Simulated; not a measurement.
**Sc: which structure is lowest**

Which of 2 starting structures gives the lowest energy for Sc? Each is relaxed alike.

Program: an electronic-structure code. Level of theory: DFT r2SCAN, scalar-relativistic, plane waves, PAW. These are calculated values, not measurements.

**1. Starting point**

Symmetry: Pm-3n, No. 223, cubic system. Conventional cell: a = 5.875 Å, b = 5.875 Å, c = 5.875 Å, α = 90.00°, β = 90.00°, γ = 90.00°. Around Sc (site symmetry m-3) lie 12 Sc at 3.28 Å. Sc (site symmetry -4m2) has 6 Sc at 2.94 to 3.28 Å as nearest neighbours.

Structure file:

```
Sc
1.0
     5.87519    0.00000    0.00000
     0.00000    5.87519    0.00000
     0.00000    0.00000    5.87519
Sc
8
Direct
  0.50000 0.50000 0.50000
  0.00000 0.00000 0.00000
  0.25000 0.00000 0.50000
  0.50000 0.25000 0.00000
  0.50000 0.75000 0.00000
  0.75000 0.00000 0.50000
  0.00000 0.50000 0.75000
  0.00000 0.50000 0.25000
```

This is candidate A: beta-tungsten (A15) type (Pm-3n, No. 223).

**2. A first look at the start (candidate A)**

Input file input.yaml:

```yaml
crystal:
  lattice:
    - [5.8751878082, 0.0, 0.0]
    - [0.0, 5.8751878082, 0.0]
    - [0.0, 0.0, 5.8751878082]
  atoms:
    - { symbol: Sc, position: [0.5, 0.5, 0.5] }
    - { symbol: Sc, position: [0.0, 0.0, 0.0] }
    - { symbol: Sc, position: [0.25, 0.0, 0.5] }
    - { symbol: Sc, position: [0.5, 0.25, 0.0] }
    - { symbol: Sc, position: [0.5, 0.75, 0.0] }
    - { symbol: Sc, position: [0.75, 0.0, 0.5] }
    - { symbol: Sc, position: [0.0, 0.5, 0.75] }
    - { symbol: Sc, position: [0.0, 0.5, 0.25] }
basis:
  ecutwfc: 500
kpoints:
  mp_grid: { grid: [4, 4, 4] }
hamiltonian:
  xc: r2scan
scf:
  occupations: { method: gaussian, width: 0.1 }
  lower_state_search: "off"
output:
  forces: true
  stress: true
  eigenvalues: true
```

Output, cut to the lines that bear on the results:

```text
Warning: RAYON_NUM_THREADS=1 ignored (pool sized by the plan → 1); use --threads N
[...]
Pseudopotentials: kind: paw
Pseudopotential: Sc, paw, valence charge 11, recommended cutoff 500 eV (meta_gga), Sc.paw
Functional definition: r2SCAN
[...]
Crystal: 8 atoms, lattice volume = 202.799 Å³
Basis set: ecut = 500 eV, 5137 PW (Γ), exchange–correlation on 180×180×180 points (64 copies of the dense FFT grid, shifted against one another)
Bands: 53, of which v1, the nominal top of the filled ones, is band 44 counted from 1 (43 counted from 0)
Symmetry: 48 space group operations
Space group: Pm-3n (ITA 223), of the structure as read, at distance tolerance 5.9e-5 Å
k-points: 10 of 64
[...]
SCF iter   1: F=-17122.583938 eV  HF=-17122.636427 eV  |F-HF|=5.25e-2  |Δ(HF+E_count)|=         —  Δρ=1.24e-2  dr2=3.57e-1  dr2_τ=2.36e-2  ethr=1.77e-3  ⟨swp⟩=6.0  Hψ=2117  notcnv=0
[...]
SCF iter   8: F=-17122.772976 eV  HF=-17122.772976 eV  |F-HF|=3.67e-9  |Δ(HF+E_count)|=   3.00e-8  Δρ=2.67e-6  dr2=1.81e-8  dr2_τ=5.35e-10  ethr=1.14e-10  ⟨swp⟩=4.3  Hψ=1839  notcnv=0
[...]
SCF converged after 8 iterations
Free energy (F): -17122.772976 eV
[...]
E sigma→0 (E₀):  -17122.724247 eV
Entropy (-TS):   -0.097457 eV (-12.182 meV/atom)
Fermi energy:    9.064588 eV
[...]
--- Forces (eV/Å), atoms counted from 1 ---
  atom   1  Sc     0.00000000    -0.00000000     0.00000000
  atom   2  Sc     0.00000000    -0.00000000     0.00000000
  atom   3  Sc     0.00000000    -0.00000000     0.00000000
  atom   4  Sc    -0.00000000    -0.00000000     0.00000000
  atom   5  Sc     0.00000000     0.00000000     0.00000000
  atom   6  Sc    -0.00000000     0.00000000     0.00000000
  atom   7  Sc     0.00000000     0.00000000    -0.00000000
  atom   8  Sc    -0.00000000     0.00000000     0.00000000
[...]
--- Stress (GPa, compression-positive) ---
        0.816176      -0.000000       0.000000
       -0.000000       0.816176       0.000000
        0.000000       0.000000       0.816176
  P = ⅓ Tr σ = 0.8162 GPa (8.162 kbar)
--- Band table (eV; the first three rows and the last of 10) ---
[...]
```

Wall time 10 s (1 thread of an x86-64 CPU, shared host); peak memory 0.9 GiB.

The probe gives pressure 0.8 GPa, largest force 0.00 eV/Å, gap on this mesh none (metal). By this gap the next run takes a mesh of 6×6×6.

**3. Full relaxation (candidate A)**

input.yaml: that of step 2 with these lines changed.

```diff
@@ -17,3 +17,3 @@
 kpoints:
-  mp_grid: { grid: [4, 4, 4] }
+  mp_grid: { grid: [6, 6, 6] }
 hamiltonian:
@@ -22,3 +22,2 @@
   occupations: { method: gaussian, width: 0.1 }
-  lower_state_search: "off"
 output:
@@ -27 +26,6 @@
   eigenvalues: true
+relax:
+  adjacent_minimum: "off"
+  f_tol: 0.01
+  max_steps: 80
+  cell: { stress_tol: 0.05 }
```

Output, cut to the lines that bear on the results:

```text
Warning: RAYON_NUM_THREADS=1 ignored (pool sized by the plan → 1); use --threads N
[...]
[... 3 set-up lines as earlier in the session ...]
[...]
Crystal: 8 atoms, lattice volume = 202.799 Å³
Basis set: ecut = 500 eV, 5137 PW (Γ), exchange–correlation on 180×180×180 points (64 copies of the dense FFT grid, shifted against one another)
Bands: 53, of which v1, the nominal top of the filled ones, is band 44 counted from 1 (43 counted from 0)
[... 2 set-up lines as earlier in the session ...]
k-points: 20 of 216
[...]
SCF iter   1: F=—  HF=-17122.616284 eV  |F-HF|=—  |Δ(HF+E_count)|=         —  Δρ=1.26e-2  dr2=3.70e-1  dr2_τ=2.37e-2  ethr=1.77e-3  ⟨swp⟩=6.2  Hψ=4149  notcnv=0
[...]
  P = ⅓ Tr σ = -0.0018 GPa (-0.018 kbar)
--- Band table (eV; the first three rows and the last of 20) ---
[...]
--- Relaxed structure (3 steps of the walk, 3 accepted, 1 SCFs on fresh bases) ---
  F+E_penalty+E_count = -17122.75623541 eV   max|allowed force component| = 3.198e-17 eV/Å   (the final SCF, on the basis selected at the relaxed cell)
  cell:  # Å, volume = 205.8619 Å³
    - [5.904620598919672, 2.8487713760727865e-34, -3.3703774026776627e-34]
    - [3.811736348266404e-34, 5.904620598919672, 0.0]
    - [-3.691365726742202e-34, 0.0, 5.904620598919672]
  atoms:
    - { symbol: Sc, position: [0.5, 0.5, 0.5] }
    - { symbol: Sc, position: [-9.326290800415596e-36, -2.340642891385769e-35, 2.9451444632891374e-36] }
    - { symbol: Sc, position: [0.25, -1.5040511307992896e-35, 0.5] }
    - { symbol: Sc, position: [0.5, 0.25, 2.518311932377675e-36] }
    - { symbol: Sc, position: [0.5, 0.75, 2.518311932377675e-36] }
    - { symbol: Sc, position: [0.75, -7.528258763951045e-36, 0.5] }
    - { symbol: Sc, position: [4.2576544958419056e-35, 0.5, 0.75] }
    - { symbol: Sc, position: [3.984481676058563e-35, 0.5, 0.25] }
```

It took 73 s on 1 thread of an x86-64 CPU, shared host; peak memory 0.96 GiB.

The steps of the relaxation:

```csv
step,energy from step 1 (eV/cell),largest force component (eV/Å),pressure (GPa),volume (Å³)
1,0.0000,0.0000,0.81,202.80
2,-0.0033,0.0000,-0.37,207.31
3,-0.0059,0.0000,-0.01,205.86
4,-0.0077,0.0000,0.00,205.86
```

Step 1 is the start. Step 4 repeats the geometry before it on a plane-wave basis chosen anew for that cell, so its energy need not be comparable with the rows above.

|  | before | after | change |
| --- | --- | --- | --- |
| a (Å) | 5.875 | 5.905 | +0.5 % |
| b (Å) | 5.875 | 5.905 | +0.5 % |
| c (Å) | 5.875 | 5.905 | +0.5 % |
| volume (Å³/atom) | 25.35 | 25.73 | +1.5 % |
| shortest distance (Å) | 2.938 | 2.952 | +0.5 % |
| space group (0.01 Å) | Pm-3n | Pm-3n | same |

The run keeps the 48 symmetry operations of the start, so it could not have lowered the symmetry.

**4. Candidate B: simple hexagonal type (P6/mmm, No. 191)**

It takes space group P6/mmm (No. 191, hexagonal). Conventional cell: a = 3.155 Å, b = 3.155 Å, c = 2.948 Å, α = 90.00°, β = 90.00°, γ = 120.00°. Around Sc (site symmetry 6/mmm) lie 8 Sc at 2.95 to 3.16 Å.

```cif
data_structure
_symmetry_space_group_name_H-M 'P 1'
_symmetry_Int_Tables_number 1
_cell_length_a 3.1554
_cell_length_b 3.1554
_cell_length_c 2.9483
_cell_angle_alpha 90.000
_cell_angle_beta 90.000
_cell_angle_gamma 120.000
_cell_volume 25.42
loop_
_atom_site_label
_atom_site_type_symbol
_atom_site_fract_x
_atom_site_fract_y
_atom_site_fract_z
_atom_site_occupancy
Sc1 Sc 0.00000 0.00000 0.00000 1
```

**5. Probe: one point at the start (candidate B)**

Input file input.yaml:

```yaml
crystal:
  lattice:
    - [3.1553832648, 0.0, 0.0]
    - [-1.5776916324, 2.732642066, 0.0]
    - [0.0, 0.0, 2.9483112381]
  atoms:
    - { symbol: Sc, position: [0.0, 0.0, 0.0] }
basis:
  ecutwfc: 500
kpoints:
  mp_grid: { grid: [6, 6, 6] }
hamiltonian:
  xc: r2scan
scf:
  occupations: { method: gaussian, width: 0.1 }
  lower_state_search: "off"
output:
  forces: true
  stress: true
  eigenvalues: true
```

Output, cut to the lines that bear on the results:

```text
Warning: RAYON_NUM_THREADS=1 ignored (pool sized by the plan → 1); use --threads N
[...]
[... 3 set-up lines as earlier in the session ...]
[...]
Crystal: 1 atoms, lattice volume = 25.422 Å³
Basis set: ecut = 500 eV, 647 PW (Γ), exchange–correlation on 96×96×96 points (64 copies of the dense FFT grid, shifted against one another)
Bands: 10, of which v1, the nominal top of the filled ones, is band 6 counted from 1 (5 counted from 0)
Symmetry: 24 space group operations
Space group: P6/mmm (ITA 191), of the structure as read, at distance tolerance 2.9e-5 Å
k-points: 28 of 216
[...]
SCF iter   1: F=-2140.125347 eV  HF=-2140.132754 eV  |F-HF|=7.41e-3  |Δ(HF+E_count)|=         —  Δρ=1.30e-2  dr2=4.44e-2  dr2_τ=2.85e-3  ethr=1.77e-3  ⟨swp⟩=4.3  Hψ=1534  notcnv=0
[...]
SCF iter   6: F=-2140.144738 eV  HF=-2140.144738 eV  |F-HF|=6.08e-9  |Δ(HF+E_count)|=   1.82e-7  Δρ=8.56e-6  dr2=1.79e-8  dr2_τ=1.12e-9  ethr=9.09e-10  ⟨swp⟩=5.1  Hψ=1255  notcnv=0
[...]
SCF converged after 6 iterations
Free energy (F): -2140.144738 eV
[...]
E sigma→0 (E₀):  -2140.136107 eV
Entropy (-TS):   -0.017261 eV (-17.261 meV/atom)
Fermi energy:    9.014784 eV
[...]
--- Forces (eV/Å), atoms counted from 1 ---
  atom   1  Sc    -0.00000000    -0.00000000     0.00000000
[...]
--- Stress (GPa, compression-positive) ---
       -0.176917       0.000000       0.000000
        0.000000      -0.176917       0.000000
        0.000000       0.000000      -2.381569
  P = ⅓ Tr σ = -0.9118 GPa (-9.118 kbar)
--- Band table (eV; the first three rows and the last of 28) ---
  k-point 0: bands = ["-42.8621", "-20.3417", "-20.2102", "-20.2102", "3.6192", "8.7229", "10.7034", "10.7034", "13.0149", "13.0149"]
[...]
```

It took 0.87 s on 1 thread of an x86-64 CPU, shared host; peak memory 0.38 GiB.

Read-out: pressure -0.9 GPa, largest force 0.00 eV/Å, gap on this mesh none (metal). By this gap the next run takes a mesh of 21×21×18.

(Continued in part 2 of 2.)
